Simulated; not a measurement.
# EuCo2Ge2: the cost of one run

Computed with an electronic-structure code (DFT PBE+U (U_eff = 6 eV on Eu 4f), scalar-relativistic, plane waves, PAW, unless a step's input says otherwise).

These runs use a low cutoff (300 eV) and a coarse mesh on purpose, to show what cheap settings give: their numbers aren't properties of the material.

## (1) The system as given

Symmetry: I4/mmm, No. 139, tetragonal system. The conventional cell has a = 3.973 Å, b = 3.973 Å, c = 10.507 Å, α = 90.00°, β = 90.00°, γ = 90.00°. Eu (site symmetry 4/mmm) has 8 Ge at 3.15 Å and 8 Co at 3.29 Å as nearest neighbours. Co (site symmetry -4m2) is surrounded by 4 Ge at 2.32 Å. Ge (site symmetry 4mm) has 4 Co at 2.32 Å as nearest neighbours.

As a file:

```
CELL_PARAMETERS angstrom
-1.98628 1.98628 5.25349
1.98628 -1.98628 5.25349
1.98628 1.98628 -5.25349
ATOMIC_POSITIONS crystal
Eu 0.00000 0.00000 0.00000
Co 0.75000 0.25000 0.50000
Co 0.25000 0.75000 0.50000
Ge 0.36384 0.36384 0.00000
Ge 0.63616 0.63616 0.00000
```

The moments start at Eu 7.00; Co 1.50 μB.

## (2) Seeding the open shells on a coarse mesh

Contents of input.yaml:

```yaml
crystal:
  lattice:
    - [-1.98628058, 1.98628058, 5.2534941]
    - [1.98628058, -1.98628058, 5.2534941]
    - [1.98628058, 1.98628058, -5.2534941]
  atoms:
    - { symbol: Eu, position: [0.0, 0.0, 0.0], spin: 7.0 }
    - { symbol: Co, position: [0.75, 0.25, 0.5], spin: 1.5 }
    - { symbol: Co, position: [0.25, 0.75, 0.5], spin: 1.5 }
    - { symbol: Ge, position: [0.36384348, 0.36384348, 0.0] }
    - { symbol: Ge, position: [0.63615652, 0.63615652, 0.0] }
basis:
  ecutwfc: 300
  ecutrho_ratio: 4
kpoints:
  mp_grid: { grid: [5, 5, 5] }
hamiltonian:
  xc: pbe
  hubbard: { sites: [{ species: Eu, l: f, u_eff: 6.0 }] }
scf:
  occupations: { method: gaussian, width: 0.05 }
output:
  forces: true
  stress: true
  eigenvalues: true
  populations: true
  hubbard: { sites: [{ species: Eu, l: f }] }
magnetization:
  spin_polarized: true
```

Started as:

```sh
$ dft run input.yaml --threads 2 --pin off --max-ram 5120MiB --backend cpu --events-out ev --progress --plain --runs-dir out
```

**Question.** How long does this run take on 2 threads of Intel Xeon at 2.70GHz, shared host, and how much memory does it need?

About 27 s, with a peak of 0.51 GiB.
